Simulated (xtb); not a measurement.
# C3H6BF (SMILES B/C=C/CF): GFN1-xTB

We compute a structure relaxation of C3H6BF. 

The calculation is run with xtb 6.7.1.

1 further run of the same task is left out (set aside as unsound or not needed).

## Step 1: The system as given

C3H6BF has 11 atoms, charge 0, and is taken as a singlet. As SMILES, `B/C=C/CF`. All atoms were displaced at random from a relaxed shape. The run starts from this shape.

Bond lengths: B1–C2 1.570 Å, C2–C3 1.311 Å, C3–C4 1.639 Å, C4–F5 1.207 Å, B1–H6 1.076 Å, B1–H7 1.192 Å, C2–H8 1.198 Å, C3–H9 1.173 Å, C4–H10 0.967 Å, C4–H11 1.137 Å. Some angles: B1–C2–C3 128.1°, C2–C3–C4 127.7°, C3–C4–F5 107.5°, B1–C2–H8 119.7°, C3–C2–H8 111.8°, C2–B1–H6 116.9°, C2–B1–H7 114.4°, C2–C3–H9 118.0°, C4–C3–H9 113.5°, C3–C4–H10 107.3°.

## Step 2: A structure relaxation at GFN1-xTB

.CHRG

```
0
```

.UHF

```
0
```

xcontrol

```
$opt
   engine=lbfgs
$end
```

start.xyz

```xyz
11
C3H6BF
B     -0.62142000     1.79941000     1.18125000
C     -0.54750000     0.55558000     0.22659000
C      0.48670000    -0.20962000    -0.02762000
C      0.53658000    -1.54623000    -0.97554000
F     -0.45455000    -1.54033000    -1.66480000
H      0.20798000     1.94993000     1.84993000
H     -1.68942000     2.32752000     1.22002000
H     -1.48573000     0.28171000    -0.46699000
H      1.45824000    -0.05146000     0.61078000
H      0.75012000    -2.29630000    -0.40373000
H      1.38993000    -1.20358000    -1.64489000
```

The run is started by

```sh
$ xtb start.xyz --gfn 1 -I xcontrol -o normal --parallel 1 > run.log 2> xtb.err
```

The log of the run:

```text
* xtb version 6.7.1
   ID    Z sym.   atoms
    1    5 B      1
    2    6 C      2-4
    3    9 F      5
    4    1 H      6-11

           -------------------------------------------------
          |                Calculation Setup                |
           -------------------------------------------------

          program call               : xtb start.xyz --gfn 1 -I xcontrol -o normal --parallel 1
          coordinate file            : start.xyz
          omp threads                :                     1

           -------------------------------------------------
          |                 G F N 1 - x T B                 |
           -------------------------------------------------

      * Hamiltonian:
        H0-scaling (s, p, d)           1.850000    2.250000    2.000000
        zeta-weighting                 0.000000
      * Dispersion:
        s8                             2.400000
        a1                             0.630000
        a2                             5.000000
        s9                             0.000000
      * Repulsion:
        kExp                           1.500000
        rExp                           1.000000
      * Coulomb:
        alpha                          2.000000
        third order                    atomic
        anisotropic                    false
      * Halogen bond correction:
        rad-scale                      1.300000
        damping                        0.440000

          ...................................................
          :                      SETUP                      :
          :.................................................:
          :  # basis functions                  32          :
          :  # atomic orbitals                  32          :
          :  # shells                           22          :
          :  # electrons                        28          :
          :  # halogen bonds                     0          :
          :  max. iterations                   250          :
          :  Hamiltonian                  GFN1-xTB          :
          :  restarted?                      false          :
          :  GBSA solvation                  false          :
          :  PC potential                    false          :
          :  electronic temp.          300.0000000     K    :
          :  accuracy                    1.0000000          :
          :  -> integral cutoff          0.2500000E+02      :
          :  -> integral neglect         0.1000000E-07      :
          :  -> SCF convergence          0.1000000E-05 Eh   :
          :  -> wf. convergence          0.2000000E-04 e    :
          :  Broyden damping             0.4000000          :
          :  net charge                          0          :
          :  unpaired electrons                  0          :
          ...................................................

 iter      E             dE          RMSdq      gap      omega  full diag
   1    -16.1591301 -0.161591E+02  0.807E+00    3.18       0.0  T
   2    -16.1905751 -0.314450E-01  0.484E+00    3.68       1.0  T
   3    -16.1908042 -0.229102E-03  0.921E-01    3.54       1.0  T
[... 6 lines of this table left out ...]
  10    -16.1941631 -0.133227E-11  0.133E-05    3.61    2270.0  T

   *** convergence criteria satisfied after 10 iterations ***

         #    Occupation            Energy/Eh            Energy/eV
      -------------------------------------------------------------
         1        2.0000           -0.8966287             -24.3985
       ...           ...                  ...                  ...
         8        2.0000           -0.5653826             -15.3848
         9        2.0000           -0.5068408             -13.7918
        10        2.0000           -0.4957513             -13.4901
[... 8 lines of this table left out ...]
        19                         -0.0896473              -2.4394
       ...                                ...                  ...
        32                          0.7346593              19.9911
      -------------------------------------------------------------
                  HL-Gap            0.1325789 Eh            3.6077 eV
             Fermi-level           -0.3751169 Eh          -10.2075 eV

 SCC (total)                   0 d,  0 h,  0 min,  0.014 sec
 SCC setup                      ...        0 min,  0.000 sec (  1.670%)
 Dispersion                     ...        0 min,  0.000 sec (  0.459%)
 classical contributions        ...        0 min,  0.000 sec (  0.205%)
 integral evaluation            ...        0 min,  0.003 sec ( 23.300%)
 iterations                     ...        0 min,  0.004 sec ( 25.679%)
 molecular gradient             ...        0 min,  0.006 sec ( 46.242%)
 printout                       ...        0 min,  0.000 sec (  1.794%)

[... 3 lines left out ...]
         :: total energy             -15.986427268447 Eh    ::
[... 20 lines left out ...]
          :   energy convergence        0.5000000E-05 Eh    :
          :   grad. convergence         0.1000000E-02 Eh/a0 :
[... 28 lines left out ...]
 * total energy  :   -16.0434709 Eh     change       -0.5704361E-01 Eh
   gradient norm :     0.1216184 Eh/a0  converged?    E=F G=F D=F
[... 14 lines left out ...]
 * total energy  :   -16.0542446 Eh     change       -0.1077370E-01 Eh
   gradient norm :     0.0308722 Eh/a0  converged?    E=F G=F D=F
[... 16 lines left out ...]
 * total energy  :   -16.0551633 Eh     change       -0.9186702E-03 Eh
   gradient norm :     0.0165720 Eh/a0  converged?    E=F G=F D=F
[... 15 lines left out ...]
 * total energy  :   -16.0554021 Eh     change       -0.2388751E-03 Eh
   gradient norm :     0.0136803 Eh/a0  converged?    E=F G=F D=F
[... 15 lines left out ...]
 * total energy  :   -16.0556949 Eh     change       -0.2927797E-03 Eh
   gradient norm :     0.0067110 Eh/a0  converged?    E=F G=F D=F
[... 15 lines left out ...]
 * total energy  :   -16.0557388 Eh     change       -0.4393612E-04 Eh
   gradient norm :     0.0039353 Eh/a0  converged?    E=F G=F D=F
[... 15 lines left out ...]
 * total energy  :   -16.0557882 Eh     change       -0.4935595E-04 Eh
   gradient norm :     0.0016509 Eh/a0  converged?    E=F G=F D=F
[... 14 lines left out ...]
 * total energy  :   -16.0557951 Eh     change       -0.6949980E-05 Eh
   gradient norm :     0.0010084 Eh/a0  converged?    E=F G=F D=F
[... 14 lines left out ...]
 * total energy  :   -16.0557977 Eh     change       -0.2544113E-05 Eh
   gradient norm :     0.0005461 Eh/a0  converged?    E=T G=T D=F
[... 2 lines left out ...]
   *** GEOMETRY OPTIMIZATION CONVERGED AFTER 9 CYCLES ***
[... 2 lines left out ...]
 total energy gain   :        -0.0693704 Eh      -43.5306 kcal/mol
[... 15 lines left out ...]
 final structure:
[... 35 lines left out ...]
          |                Final Singlepoint                |
[... 19 lines left out ...]
          :  -> SCF convergence          0.1000000E-05 Eh   :
          :  -> wf. convergence          0.2000000E-04 e    :
[... 10 lines left out ...]
   *** convergence criteria satisfied after 3 iterations ***
[... 16 lines left out ...]
 SCC (total)                   0 d,  0 h,  0 min,  0.012 sec
 SCC setup                      ...        0 min,  0.000 sec (  1.096%)
 Dispersion                     ...        0 min,  0.000 sec (  0.887%)
 classical contributions        ...        0 min,  0.000 sec (  0.192%)
 integral evaluation            ...        0 min,  0.003 sec ( 27.583%)
 iterations                     ...        0 min,  0.001 sec ( 11.624%)
 molecular gradient             ...        0 min,  0.007 sec ( 56.123%)
 printout                       ...        0 min,  0.000 sec (  2.308%)

         :::::::::::::::::::::::::::::::::::::::::::::::::::::
         ::                     SUMMARY                     ::
         :::::::::::::::::::::::::::::::::::::::::::::::::::::
         :: total energy             -16.055797691640 Eh    ::
         :: gradient norm              0.000546313161 Eh/a0 ::
         :: HOMO-LUMO gap              3.693671276818 eV    ::
         ::.................................................::
         :: SCC energy               -16.229651635512 Eh    ::
         :: -> electrostatic           0.023304938066 Eh    ::
         :: repulsion energy           0.176842978789 Eh    ::
         :: dispersion energy         -0.002989034917 Eh    ::
         :: halogen bond corr.         0.000000000000 Eh    ::
         :: add. restraining           0.000000000000 Eh    ::
         :: total charge              -0.000000000000 e     ::
         :::::::::::::::::::::::::::::::::::::::::::::::::::::

           -------------------------------------------------
          |                Property Printout                |
           -------------------------------------------------

    * Orbital Energies and Occupations

         #    Occupation            Energy/Eh            Energy/eV
      -------------------------------------------------------------
         1        2.0000           -0.8501290             -23.1332
         2        2.0000           -0.6771517             -18.4262
         3        2.0000           -0.6497703             -17.6811
[... 21 lines of this table left out ...]
        25                          0.1917071               5.2166
       ...                                ...                  ...
        32                          0.5936058              16.1528
      -------------------------------------------------------------
                  HL-Gap            0.1357399 Eh            3.6937 eV
             Fermi-level           -0.3843790 Eh          -10.4595 eV

  Mulliken/CM5 charges         n(s)   n(p)   n(d)
     1B     0.19151 -0.09509   1.028  1.780  0.000
     2C    -0.10426 -0.09246   1.090  3.014  0.000
     3C     0.00004 -0.05248   1.087  2.913  0.000
[... 7 lines of this table left out ...]
    11H     0.04235  0.09775   0.958  0.000  0.000

Wiberg/Mayer (AO) data.
largest (>0.10) Wiberg bond orders for each atom

 ---------------------------------------------------------------------------
     #   Z sym  total        # sym  WBO       # sym  WBO       # sym  WBO
 ---------------------------------------------------------------------------
     1   5 B    3.198 --     2 C    1.105     7 H    0.972     6 H    0.968
                             3 C    0.116
     2   6 C    3.970 --     3 C    1.834     1 B    1.105     8 H    0.969
     3   6 C    3.985 --     2 C    1.834     4 C    1.026     9 H    0.968
                             1 B    0.116
     4   6 C    3.882 --     3 C    1.026    10 H    0.955    11 H    0.955
                             5 F    0.912
     5   9 F    1.004 --     4 C    0.912
     6   1 H    0.995 --     1 B    0.968
     7   1 H    0.999 --     1 B    0.972
     8   1 H    1.007 --     2 C    0.969
     9   1 H    1.004 --     3 C    0.968
    10   1 H    1.017 --     4 C    0.955
    11   1 H    1.017 --     4 C    0.955
 ---------------------------------------------------------------------------

Topologies differ in total number of bonds
Writing topology from bond orders to xtbtopo.mol

 dipole moment from electron density (au)
     X       Y       Z
   0.9134  -0.3759   0.1146  total (Debye):    2.527

           -------------------------------------------------
          |                Geometry Summary                 |
           -------------------------------------------------

      molecular mass/u    :       71.8892834
   center of mass at/Å    :       -0.1528905      -0.3247818      -0.3739074
  moments of inertia/u·Å² :        0.3211606E+02   0.1872180E+03   0.2161141E+03
rotational constants/cm⁻¹ :        0.5248972E+00   0.9004279E-01   0.7800340E-01

 * 9 selected distances

     #   Z          #   Z                                           value/Å
     1   5 B        2   6 C                                       1.5297679 (max)
     2   6 C        3   6 C                                       1.3401028
     4   6 C        5   9 F                                       1.3652582
     1   5 B        6   1 H                                       1.1875890
     1   5 B        7   1 H                                       1.1847172
     2   6 C        8   1 H                                       1.0863946 (min)
     3   6 C        9   1 H                                       1.0872124
     4   6 C       10   1 H                                       1.0980250
     4   6 C       11   1 H                                       1.0984354

 * 5 distinct bonds (by element types)

   Z      Z             #   av. dist./Å        max./Å        min./Å
   1 H    5 B           2     1.1861531     1.1875890     1.1847172
   1 H    6 C           4     1.0925169     1.0984354     1.0863946
   5 B    6 C           1     1.5297679     1.5297679     1.5297679
   6 C    6 C           1     1.3401028     1.3401028     1.3401028
   6 C    9 F           1     1.3652582     1.3652582     1.3652582

optimized geometry written to: xtbopt.xyz

           -------------------------------------------------
          | TOTAL ENERGY              -16.055797691640 Eh   |
          | GRADIENT NORM               0.000546313161 Eh/α |
          | HOMO-LUMO GAP               3.693671276818 eV   |
           -------------------------------------------------

------------------------------------------------------------------------
------------------------------------------------------------------------
 total:
 * wall-time:     0 d,  0 h,  0 min,  0.161 sec
 *  cpu-time:     0 d,  0 h,  0 min,  0.160 sec
 * ratio c/w:     0.999 speedup
 SCF:
 * wall-time:     0 d,  0 h,  0 min,  0.014 sec
 *  cpu-time:     0 d,  0 h,  0 min,  0.014 sec
 * ratio c/w:     1.000 speedup
 ANC optimizer:
 * wall-time:     0 d,  0 h,  0 min,  0.135 sec
 *  cpu-time:     0 d,  0 h,  0 min,  0.135 sec
 * ratio c/w:     0.999 speedup
```

Standard error:

```text
normal termination of xtb
```

It also wrote xtbopt.xyz:

```text
11
 energy: -16.055797691640 gnorm: 0.000546313161 xtb: 6.7.1
B           -0.66611365933680        1.69509041993791        1.14388357517959
C           -0.60633187060064        0.53518129511523        0.14828001902338
C            0.48128898467570       -0.23649760801552        0.01611416456950
C            0.60596608961557       -1.38326187749112       -0.92984299907386
F           -0.54383770619106       -1.56189530116617       -1.64396542212547
H            0.27659277013494        1.93992673142065        1.82338860984349
H           -1.64211574200080        2.35800039315158        1.25123789200189
H           -1.46463293747237        0.31203198850024       -0.47923627914268
H            1.37063945619256       -0.06160560067655        0.61652999963544
H            0.80348876547193       -2.31864172885218       -0.38974291438632
H            1.41598648641012       -1.21169797034172       -1.65164141834239
```

Run time: 0.2 s. Hardware: 1 thread of Intel Xeon at 2.70GHz, shared host.

Step by step:

| step | energy from the first frame kept (eV) |
| --- | --- |
| 0 | 0.0000 |
| 1 | -1.5522 |
| 2 | -1.8454 |
| 3 | -1.8704 |
| 4 | -1.8769 |
| 5 | -1.8849 |
| 6 | -1.8861 |
| 7 | -1.8874 |
| 8 | -1.8876 |
| 9 | -1.8877 |
| 10 | -1.8877 |

After the run. Bond lengths: B1–C2 1.530 Å, C2–C3 1.340 Å, C3–C4 1.492 Å, C4–F5 1.365 Å, B1–H6 1.188 Å, B1–H7 1.185 Å, C2–H8 1.086 Å, C3–H9 1.087 Å, C4–H10 1.098 Å, C4–H11 1.098 Å. Some angles: B1–C2–C3 122.2°, C2–C3–C4 125.0°, C3–C4–F5 111.2°, B1–C2–H8 120.1°, C3–C2–H8 117.8°, C2–B1–H6 119.8°, C2–B1–H7 121.0°, C2–C3–H9 121.1°, C4–C3–H9 113.9°, C3–C4–H10 111.0°.

## Step 3: Outcome

At GFN1-xTB:

```
               quantity         value
total energy at the end  -16.05580 Eh
          dipole moment        2.53 D
            HOMO energy     -12.31 eV
            LUMO energy      -8.61 eV
          HOMO–LUMO gap       3.69 eV
      dispersion energy  -7.85 kJ/mol
```

What this shows: At the final geometry: Bond lengths: B1–C2 1.530 Å, C2–C3 1.340 Å, C3–C4 1.492 Å, C4–F5 1.365 Å, B1–H6 1.188 Å, B1–H7 1.185 Å, C2–H8 1.086 Å, C3–H9 1.087 Å, C4–H10 1.098 Å, C4–H11 1.098 Å. Some angles: B1–C2–C3 122.2°, C2–C3–C4 125.0°, C3–C4–F5 111.2°, B1–C2–H8 120.1°, C3–C2–H8 117.8°, C2–B1–H6 119.8°, C2–B1–H7 121.0°, C2–C3–H9 121.1°, C4–C3–H9 113.9°, C3–C4–H10 111.0°. Mulliken charges run from -0.28 on F5 to +0.21 on C4.
